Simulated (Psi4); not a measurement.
**SiCNClF2 (SMILES N#C[Si](F)(F)Cl): CCSD/cc-pVDZ**

Aim: the energy change on altering one bond length of SiCNClF2 at CCSD/cc-pVDZ, from 2 runs. Input form: a Python script.

The results are computed with Psi4 1.11.

1 further run of the same task is left out (set aside as unsound or not needed).

### 1 The molecule

SiCNClF2 has 6 atoms, charge 0, and is taken as a singlet. As SMILES, `N#C[Si](F)(F)Cl`. The coordinates come from a PBE0-D4/def2-TZVP relaxation.

Bond lengths: N1–C2 1.150 Å, C2–Si3 1.827 Å, Si3–F4 1.567 Å, Si3–F5 1.567 Å, Si3–Cl6 1.998 Å. Angles: N1–C2–Si3 179.1°, C2–Si3–F4 108.2°, C2–Si3–F5 108.2°, C2–Si3–Cl6 110.3°, F4–Si3–F5 108.8°, F4–Si3–Cl6 110.6°, F5–Si3–Cl6 110.6°.

### 2 The energy at CCSD/cc-pVDZ

File run.py:

```python
import psi4

psi4.set_memory(1600000000)
psi4.set_num_threads(1)
psi4.core.set_output_file('cclf2nsi.out', False)

m = psi4.geometry("""
0 1
N      1.925400    -1.092200     1.077400
C      1.030100    -0.609300     0.540000
Si    -0.394400     0.176700    -0.290300
F     -1.487900    -0.920300    -0.527700
F      0.087600     0.719200    -1.679000
Cl    -1.118900     1.661900     0.833400
units angstrom
symmetry c1
""")

psi4.set_options({
    'reference': 'rhf',
    'puream': True,
    'e_convergence': 1e-09,
    'd_convergence': 1e-08,
    'scf_type': 'pk',
    'num_frozen_docc': 14,
})

E, wfn = psi4.energy('ccsd/cc-pVDZ', molecule=m, return_wfn=True)
print(f'total energy {E:.8f} hartree = {E * 27.211386:.5f} eV')
for k, v in sorted(psi4.core.scalar_variables().items()):
    print(f'{k:45s} {v:18.10f}')
```

Command:

```console
python run.py
```

cclf2nsi.out:

```text
[...]
  Running in c1 symmetry.
[...]
  Nuclear repulsion =  351.977762816507550
[...]
  Multiplicity = 1
[...]
  Nalpha       = 31
  Nbeta        = 31
[...]
    Number of basis functions: 92
[...]
   @RHF iter   1: -1039.70843872452156   -1.03069e+00   5.23543e-03 ADIIS/DIIS
[...]
   @RHF iter  13: -1039.81134173958935   -6.59384e-12   5.46345e-09 DIIS
[...]
    Orbital Energies [Eh]
    ---------------------
    Doubly Occupied:
       1A   -104.880720     2A    -68.982218     3A    -26.353566
       4A    -26.353525     5A    -15.631704     6A    -11.296394
       7A    -10.610538     8A     -8.077674     9A     -8.074797
      10A     -8.074782    11A     -6.317413    12A     -4.426382
      13A     -4.425524    14A     -4.424148    15A     -1.671049
      16A     -1.649728    17A     -1.260566    18A     -1.163350
      19A     -0.871613    20A     -0.782222    21A     -0.769456
      22A     -0.745214    23A     -0.712695    24A     -0.702279
      25A     -0.693730    26A     -0.617695    27A     -0.583350
      28A     -0.534780    29A     -0.528116    30A     -0.512194
      31A     -0.505017
[...]
  @RHF Final Energy: -1039.81134173958935
   => Energetics <=
    Nuclear Repulsion Energy =            351.9777628165075498
    One-Electron Energy =               -2139.1133315583865624
    Two-Electron Energy =                 747.3242270022897173
    Total Energy =                      -1039.8113417395893521
[...]
 Multipole Moments:
 ------------------------------------------------------------------------------------
     Multipole            Electronic (a.u.)      Nuclear  (a.u.)        Total (a.u.)
 ------------------------------------------------------------------------------------
 L = 1.  Multiply by 2.5417464519 to convert [e a0] to [Debye]
 Dipole X            :         -2.0617358            1.5101730           -0.5515628
 Dipole Y            :          0.9926378           -0.5214814            0.4711564
 Dipole Z            :         -1.4083773            1.3238881           -0.0844892
 Magnitude           :                                                    0.7303070
[...]
      * MP2 total energy                      = -1040.677651856128705
[...]
      * CCSD total energy                     = -1040.696187754039101
```

On the terminal:

```text
total energy -1040.69618775 hartree = -28318.78567 eV
CC D1 DIAGNOSTIC                                    0.0304169585
CC D2 DIAGNOSTIC                                    0.1779004310
CC NEW D1 DIAGNOSTIC                                0.0304169585
CC T1 DIAGNOSTIC                                    0.0120804252
CCSD CORRELATION ENERGY                            -0.8848460144
CCSD DOUBLES ENERGY                                -0.8848460144
CCSD ITERATIONS                                    17.0000000000
CCSD OPPOSITE-SPIN CORRELATION ENERGY              -0.6768063567
CCSD SAME-SPIN CORRELATION ENERGY                  -0.2080396577
CCSD SINGLES ENERGY                                 0.0000000000
CCSD TOTAL ENERGY                               -1040.6961877540
CURRENT CORRELATION ENERGY                         -0.8848460144
CURRENT ENERGY                                  -1040.6961877540
CURRENT REFERENCE ENERGY                        -1039.8113417396
DD SOLVATION ENERGY                                 0.0000000000
HF KINETIC ENERGY                                1039.7793454201
HF POTENTIAL ENERGY                             -2079.5906871597
HF TOTAL ENERGY                                 -1039.8113417396
HF VIRIAL RATIO                                     2.0000307722
MP2 CORRELATION ENERGY                             -0.8663101165
MP2 DOUBLES ENERGY                                 -0.8663101165
MP2 OPPOSITE-SPIN CORRELATION ENERGY               -0.6286341345
MP2 SAME-SPIN CORRELATION ENERGY                   -0.2376759821
MP2 SINGLES ENERGY                                 -0.0000000000
MP2 TOTAL ENERGY                                -1040.6776518561
NUCLEAR REPULSION ENERGY                          351.9777628165
ONE-ELECTRON ENERGY                             -2139.1133315584
PCM POLARIZATION ENERGY                             0.0000000000
PE ENERGY                                           0.0000000000
SCF ITERATION ENERGY                            -1039.8113417396
SCF ITERATIONS                                     13.0000000000
SCF TOTAL ENERGY                                -1039.8113417396
TWO-ELECTRON ENERGY                               747.3242270023
```

Run time: 47 s. Hardware: 1 thread of Intel Xeon 6975P-C (Granite Rapids), shared host; peak memory 0.65 GiB.

### 3 The distorted shape, same level

File cclf2nsi.py:

```python
import psi4

psi4.set_memory(1600000000)
psi4.set_num_threads(1)
psi4.set_output_file('psi4.out', False)

mol = psi4.geometry("""
0 1
N      1.539796    -1.526205     2.188372
C      0.644496    -1.043305     1.650972
Si    -0.780004    -0.257305     0.820672
F     -1.873504    -1.354305     0.583272
F      0.087600     0.719200    -1.679000
Cl    -1.504504     1.227895     1.944372
units angstrom
symmetry c1
""")

psi4.set_options({
    'puream': True,
    'e_convergence': 1e-09,
    'd_convergence': 1e-08,
    'scf_type': 'pk',
    'num_frozen_docc': 14,
})

energy_value = psi4.energy('ccsd/cc-pVDZ')
print(f'ccsd/cc-pVDZ energy: {energy_value:.10f} Eh')
```

Command:

```console
python cclf2nsi.py
```

psi4.out:

```text
[...]
  Running in c1 symmetry.
[...]
  Nuclear repulsion =  316.171380276584557
[...]
  Multiplicity = 1
[...]
  Nalpha       = 31
  Nbeta        = 31
[...]
    Number of basis functions: 92
[...]
   @RHF iter   1: -1039.36083160746011   -1.28292e+00   7.14672e-03 ADIIS/DIIS
[...]
   @RHF iter  15: -1039.58172042829551   -1.84173e-11   8.52505e-09 DIIS
[...]
    Orbital Energies [Eh]
    ---------------------
    Doubly Occupied:
       1A   -104.933134     2A    -69.060563     3A    -26.406411
       4A    -26.174573     5A    -15.674454     6A    -11.340208
       7A    -10.661618     8A     -8.128712     9A     -8.125620
      10A     -8.125513    11A     -6.388508    12A     -4.496961
      13A     -4.495504    14A     -4.494850    15A     -1.708264
      16A     -1.389153    17A     -1.298615    18A     -1.208049
      19A     -0.897533    20A     -0.806037    21A     -0.771192
      22A     -0.761636    23A     -0.669755    24A     -0.624947
      25A     -0.581337    26A     -0.572987    27A     -0.548998
      28A     -0.543133    29A     -0.501462    30A     -0.501223
      31A     -0.436574
[...]
  @RHF Final Energy: -1039.58172042829551
   => Energetics <=
    Nuclear Repulsion Energy =            316.1713802765845571
    One-Electron Energy =               -2066.8511523616857630
    Two-Electron Energy =                 711.0980516568055236
    Total Energy =                      -1039.5817204282957391
[...]
 Multipole Moments:
 ------------------------------------------------------------------------------------
     Multipole            Electronic (a.u.)      Nuclear  (a.u.)        Total (a.u.)
 ------------------------------------------------------------------------------------
 L = 1.  Multiply by 2.5417464519 to convert [e a0] to [Debye]
 Dipole X            :         -2.3848385            1.3070290           -1.0778095
 Dipole Y            :          0.5791691           -0.7501240           -0.1709549
 Dipole Z            :          0.0280337            1.9091705            1.9372042
 Magnitude           :                                                    2.2234340
[...]
      * MP2 total energy                      = -1040.481127026391960
[...]
      * CCSD total energy                     = -1040.499700287140058
```

The script printed:

```text
ccsd/cc-pVDZ energy: -1040.4997002871 Eh
```

Run time: 53 s. Hardware: 1 thread of Intel Xeon 6975P-C (Granite Rapids), shared host; peak memory 0.6 GiB.

### 4 Summary of results

Level: CCSD/cc-pVDZ, 14 core orbitals frozen.

| quantity | value |
| --- | --- |
| first shape: total energy | -1040.69619 Eh |
| first shape: HOMO energy (Hartree–Fock orbitals) | -13.74 eV |
| first shape: LUMO energy (Hartree–Fock orbitals) | 2.67 eV |
| first shape: HOMO–LUMO gap (Hartree–Fock orbitals) | 16.41 eV |
| first shape: correlation energy (14 core orbitals frozen) | -884.8 mEh |
| first shape: T1 diagnostic | 0.012 |
| distorted shape: total energy | -1040.49970 Eh |
| distorted shape: HOMO energy (Hartree–Fock orbitals) | -11.88 eV |
| distorted shape: LUMO energy (Hartree–Fock orbitals) | -1.79 eV |
| distorted shape: HOMO–LUMO gap (Hartree–Fock orbitals) | 10.09 eV |
| distorted shape: correlation energy (14 core orbitals frozen) | -918.0 mEh |
| distorted shape: T1 diagnostic | 0.033 |
| energy change with the Si3–F5 bond stretched from 1.567 to 2.820 Å | 5.347 eV |

In words: One bond (distorted shape) is far stretched, which a spin-restricted single reference describes badly; a broken-symmetry solution may lie lower. With the Si3–F5 bond stretched from 1.567 to 2.820 Å the energy rises by 5.35 eV (123 kcal/mol). The first shape isn't relaxed at this level, so the change isn't measured from a minimum. A restricted reference can't describe the breaking bond well at this length. The T1 diagnostic (distorted shape) of 0.033 is above the customary mark for such species, so a single reference may not serve.
